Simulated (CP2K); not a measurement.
**CH6SeSi (SMILES C[Se][SiH3]) at GFN2-xTB**

Aim: the vertical ionisation energy of CH6SeSi at GFN2-xTB, from 2 runs. 

The results are computed with CP2K 2026.2.

4 further runs of the same task are left out: 4 set aside as unsound or not needed.

## 1. The system as given

The species is CH6SeSi (9 atoms), meant as a singlet with charge 0. As SMILES, `C[Se][SiH3]`. The shape is that of a PBE0-D4/def2-TZVP optimisation.

Bond lengths: C1–Se2 1.958 Å, Se2–Si3 2.266 Å, C1–H4 1.088 Å, C1–H5 1.088 Å, C1–H6 1.088 Å, Si3–H7 1.484 Å, Si3–H8 1.487 Å, Si3–H9 1.487 Å. Some angles: C1–Se2–Si3 96.6°, Se2–C1–H4 110.3°, Se2–C1–H5 106.4°, Se2–C1–H6 110.3°, Se2–Si3–H7 106.4°, Se2–Si3–H8 111.1°, Se2–Si3–H9 111.1°, H4–C1–H5 109.6°, H4–C1–H6 110.7°, H5–C1–H6 109.5°.

## 2. Energy and forces at GFN2-xTB

File molecule.xyz:

```xyz
9

C     -0.668100     0.984200    -1.065900
Se     1.178300     0.439400    -0.707400
Si     0.707700    -0.956900     1.014600
H     -1.267600     0.121600    -1.350400
H     -0.625200     1.687600    -1.895400
H     -1.092900     1.476200    -0.193100
H      2.004900    -1.515500     1.468900
H     -0.196600    -2.055300     0.581100
H      0.048100    -0.227500     2.130400
```

File job.py:

```python
import numpy as np
from ase.io import read
from ase.calculators.cp2k import CP2K

atoms = read("molecule.xyz")
atoms.set_cell([13.3, 13.7, 14.0])
atoms.center()
cp2k_input = """
&FORCE_EVAL
 METHOD QS
 &DFT
  ! Quickstep
  &QS
   METHOD XTB
   EPS_DEFAULT 1.0E-10
   &XTB
    GFN_TYPE TBLITE
    &TBLITE
     METHOD GFN2
    &END TBLITE
    CHECK_ATOMIC_CHARGES F
   &END XTB
  &END QS
  &POISSON
   PERIODIC NONE
   POISSON_SOLVER ANALYTIC
  &END POISSON
  &SCF
   SCF_GUESS ATOMIC
   EPS_SCF 1.0E-07
   MAX_SCF 150
   ADDED_MOS 8
   &DIAGONALIZATION
    ALGORITHM STANDARD
   &END DIAGONALIZATION
   &MIXING
    METHOD DIRECT_P_MIXING
    ALPHA 0.4
   &END MIXING
   &SMEAR ON
    METHOD FERMI_DIRAC
    ELECTRONIC_TEMPERATURE [K] 300
   &END SMEAR
  &END SCF
  ! extra output
  &PRINT
   &MOMENTS
    PERIODIC F
    REFERENCE COM
    MAX_MOMENT 1
   &END MOMENTS
   &MO ON
    ENERGIES T
    OCCUPATION_NUMBERS T
    NDIGITS 6
    &EACH
     QS_SCF 0
    &END EACH
    ADD_LAST NUMERIC
   &END MO
   &HIRSHFELD OFF
   &END HIRSHFELD
  &END PRINT
 &END DFT
 &SUBSYS
 &END SUBSYS
&END FORCE_EVAL
"""
calc = CP2K(command="cp2k.psmp -s", label="gas", inp=cp2k_input, basis_set=None, basis_set_file=None, potential_file=None, pseudo_potential=None, xc=None, cutoff=None, max_scf=None, charge=None, uks=False,
            force_eval_method=None, print_level="LOW", poisson_solver=None, stress_tensor=False)
atoms.calc = calc
print("E / eV:", round(atoms.get_potential_energy(), 6))
forces = atoms.get_forces()
print(np.array2string(forces, precision=5, suppress_small=True))
print("largest force / (eV/A): %.4f" % np.linalg.norm(forces, axis=1).max())
```

Launch:

```
$ OMP_NUM_THREADS=1 python job.py
```

What it wrote:

```text
E / eV: -275.4055
[[-0.05351  0.12831 -0.14348]
 [-0.08739 -0.05427  0.07842]
 [ 0.04471 -0.48387  0.56265]
 [ 0.07045  0.00229  0.04834]
 [-0.0465  -0.01082  0.01789]
 [ 0.06305 -0.05764 -0.00122]
 [-0.40281  0.23549 -0.21429]
 [ 0.23936  0.36745  0.03548]
 [ 0.17265 -0.12694 -0.38379]]
largest force / (eV/A): 0.7434
```

gas.out, shortened:

```text
CP2K| version string:                                       CP2K version 2026.2
[...]
 GLOBAL| Method name                                                        CP2K
[...]
 GLOBAL| Run type                                                   ENERGY_FORCE
[...]
 *** WARNING in qs_kind_types.F:2330 :: Information provided in the input ***
 *** file regarding BASIS for KIND <C> will be ignored!                   ***
 *** WARNING in qs_kind_types.F:2330 :: Information provided in the input ***
 *** file regarding BASIS for KIND <Se> will be ignored!                  ***
 *** WARNING in qs_kind_types.F:2330 :: Information provided in the input ***
 *** file regarding BASIS for KIND <Si> will be ignored!                  ***
 *** WARNING in qs_kind_types.F:2330 :: Information provided in the input ***
 *** file regarding BASIS for KIND <H> will be ignored!                   ***
[...]
                             - Atoms:                                          9
[...]
                             - Spherical basis functions:                     28
[...]
 Number of electrons:                                                         20
[...]
  *** SCF run converged in    20 steps ***
[...]
  Fermi energy:                                                -0.25762703553548
[...]
 TB_DIPOLE| Moment [Debye]         -1.75728055      -0.89769606       1.33236970
 TB_DIPOLE| Derivative [a.u.]       0.00000000       0.00000000       0.00000000
[...]
 ENERGY| Total FORCE_EVAL ( QS ) energy [hartree]            -10.120966331665860
[...]
```

Wall time 1.4 s (1 thread of Arm Neoverse N1, shared host); peak memory 0.14 GiB.

## 3. The doublet cation, same level

molecule.xyz is that of step 2.

File cp2k_ase.py:

```python
import numpy as np
from ase.io import read
from ase.calculators.cp2k import CP2K

atoms = read("molecule.xyz")
atoms.set_cell([13.3, 13.7, 14.0])
atoms.center()
inp = """
&FORCE_EVAL
  METHOD QS
  &DFT
    CHARGE 1
    MULTIPLICITY 2
    UNRESTRICTED_KOHN_SHAM T
    &QS
      METHOD XTB
      EPS_DEFAULT 1.0E-10
      &XTB
        GFN_TYPE TBLITE
        &TBLITE
          METHOD GFN2
        &END TBLITE
        CHECK_ATOMIC_CHARGES F
      &END XTB
    &END QS
    &POISSON
      PERIODIC NONE
      POISSON_SOLVER ANALYTIC
    &END POISSON
    # self-consistent field
    &SCF
      SCF_GUESS ATOMIC
      EPS_SCF 1.0E-07
      MAX_SCF 150
      ADDED_MOS 2
      &DIAGONALIZATION
        ALGORITHM STANDARD
      &END DIAGONALIZATION
      &MIXING
        METHOD DIRECT_P_MIXING
        ALPHA 0.4
      &END MIXING
      &SMEAR ON
        METHOD FERMI_DIRAC
        ELECTRONIC_TEMPERATURE [K] 300
      &END SMEAR
    &END SCF
    # extra output
    &PRINT
      &MOMENTS
        PERIODIC F
        REFERENCE COM
        MAX_MOMENT 1
      &END MOMENTS
      &MO ON
        ENERGIES T
        OCCUPATION_NUMBERS T
        NDIGITS 6
        &EACH
          QS_SCF 0
        &END EACH
        ADD_LAST NUMERIC
      &END MO
      &HIRSHFELD OFF
      &END HIRSHFELD
    &END PRINT
  &END DFT
  &SUBSYS
  &END SUBSYS
&END FORCE_EVAL
"""
cp2k = CP2K(command="cp2k.psmp -s", label="qs", inp=inp, basis_set=None, basis_set_file=None, potential_file=None, pseudo_potential=None, xc=None, cutoff=None, max_scf=None, charge=None, uks=False,
            force_eval_method=None, print_level="LOW", poisson_solver=None, stress_tensor=False)
atoms.calc = cp2k
e = atoms.get_potential_energy()
f = atoms.get_forces()
print(f"energy = {e:.6f} eV")
print("forces (eV/angstrom):")
for s, v in zip(atoms.get_chemical_symbols(), f):
    print(f"{s:2s} {v[0]:10.5f} {v[1]:10.5f} {v[2]:10.5f}")
```

Launch:

```
$ OMP_NUM_THREADS=1 python cp2k_ase.py
```

What it wrote:

```text
energy = -262.496837 eV
forces (eV/angstrom):
C     0.37983    0.12880   -0.20605
Se   -0.22628    0.66656   -0.75299
Si   -0.09924   -1.53108    1.82134
H     0.01982   -0.01258    0.07183
H    -0.12452    0.02482   -0.01326
H     0.01123   -0.07244    0.02352
H    -0.30376    0.29374   -0.29857
H     0.19713    0.44234   -0.16068
H     0.14579    0.05982   -0.48515
```

qs.out, shortened:

```text
CP2K| version string:                                       CP2K version 2026.2
[...]
 GLOBAL| Method name                                                        CP2K
[...]
 GLOBAL| Run type                                                   ENERGY_FORCE
[...]
 *** WARNING in qs_kind_types.F:2330 :: Information provided in the input ***
 *** file regarding BASIS for KIND <C> will be ignored!                   ***
 *** WARNING in qs_kind_types.F:2330 :: Information provided in the input ***
 *** file regarding BASIS for KIND <Se> will be ignored!                  ***
 *** WARNING in qs_kind_types.F:2330 :: Information provided in the input ***
 *** file regarding BASIS for KIND <Si> will be ignored!                  ***
 *** WARNING in qs_kind_types.F:2330 :: Information provided in the input ***
 *** file regarding BASIS for KIND <H> will be ignored!                   ***
[...]
                             - Atoms:                                          9
[...]
                             - Spherical basis functions:                     28
[...]
 Number of electrons:                                                         10
[...]
  *** SCF run converged in    20 steps ***
[...]
  Fermi energy:                                                -0.59113555373060
[...]
 TB_DIPOLE| Moment [Debye]         -2.29381559      -1.11624519       1.67249957
 TB_DIPOLE| Derivative [a.u.]       0.00000000       0.00000000       0.00000000
[...]
 ENERGY| Total FORCE_EVAL ( QS ) energy [hartree]             -9.646581692687432
[...]
```

Wall time 1.4 s (1 thread of Arm Neoverse N1, shared host); peak memory 0.14 GiB.

## 4. Summary of results

At GFN2-xTB:

| quantity | value |
| --- | --- |
| singlet CH6SeSi: total energy | -10.12097 Eh |
| singlet CH6SeSi: dipole moment (from atomic charges alone) | 2.38 D |
| singlet CH6SeSi: HOMO energy | -10.06 eV |
| singlet CH6SeSi: LUMO energy | -6.11 eV |
| singlet CH6SeSi: HOMO–LUMO gap | 3.95 eV |
| doublet cation: total energy | -9.64658 Eh |
| doublet cation: HOMO energy (highest over α and β) | -16.35 eV |
| doublet cation: LUMO energy (lowest over α and β) | -15.83 eV |
| vertical ionisation energy (to the doublet cation) | 12.909 eV |

**Reading.** The vertical ionisation energy comes to 12.91 eV (298 kcal/mol). No empirical shift is applied, and without it xTB methods put this difference several eV too high. The dipole (singlet CH6SeSi) comes from point charges on the atoms alone, without atomic dipoles, so it is partial.
